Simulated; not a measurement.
Debugging vertical energies of changing the electron count of BBrH4N2, SMILES NB(N)Br (the Python package of the program (0.2.0)).

Script `ip_bbrh4n2.py`:
```python
import dft
from ase import Atoms


def energy(molecule, charge=0, unpaired=0):
    calc = molecule.calculation().basis(gaussian="cc-pVDZ").functional("b3lyp", dispersion="d4")
    if charge:
        calc = calc.charge(charge)
    if unpaired:
        calc = calc.spin("collinear", total=unpaired)
    return calc.run().report["free_energy_ev"]


def main() -> None:
    atoms = Atoms(["N", "B", "N", "Br", "H", "H", "H", "H"], positions=[
        [-0.4479, 1.1311, 0.2825],
        [-0.4023, -0.1973, -0.3891],
        [0.5202, -1.2498, 0.1416],
        [-1.4692, -0.6065, -1.9759],
        [-0.1854, 1.8698, -0.4571],
        [0.1961, 1.2259, 1.0508],
        [0.3284, -1.4059, 1.1611],
        [-0.1479, 1.1311, 0.2825],
    ])
    bbrh4n2 = dft.Crystal.molecule_from_ase(atoms)

    parent = energy(bbrh4n2, 0, 0)
    cation = energy(bbrh4n2, 1, 1)
    print(f"E(N)   = {parent:.5f} eV")
    print(f"E(N-1) = {cation:.5f} eV  (1 unpaired)")
    print(f"vertical ionisation energy {cation - parent:.3f} eV")


if __name__ == "__main__":
    main()
```

```console
$ python ip_bbrh4n2.py
E(N)   = -73664.18809 eV
E(N-1) = -73656.46895 eV  (1 unpaired)
vertical ionisation energy 7.719 eV
```

No error stopped it. What is wrong with the input all the same?

The fault: two atoms almost overlap. Mended:

```diff
--- before
+++ after
@@ -22,3 +22,3 @@
         [0.3284, -1.4059, 1.1611],
-        [-0.1479, 1.1311, 0.2825],
+        [1.5523, -0.8245, 0.1304],
     ])
```

With that change:

```console
$ python ip_bbrh4n2.py
E(N)   = -73770.40241 eV
E(N-1) = -73761.15879 eV  (1 unpaired)
vertical ionisation energy 9.244 eV
```

Total energies depend on the basis set; only differences at equal settings carry meaning. The geometry is a force-field or estimated start, not a minimum of this method, and the basis set is short of its limit. All parts are taken at fixed geometry, without zero-point energy. At an unrelaxed start these energies can be a whole eV from those at the minimum, and a small affinity can change sign. b3lyp holds the VWN-RPA fit, as in Gaussian; the form of ORCA and Turbomole is b3lyp5. Timing: 5.2 s on 1 thread of AMD EPYC 9R45 96-Core Processor (Zen 5), on a shared host, peak memory 0.33 GiB.

(Lines on the test bed's own set-up are left out of the output.)
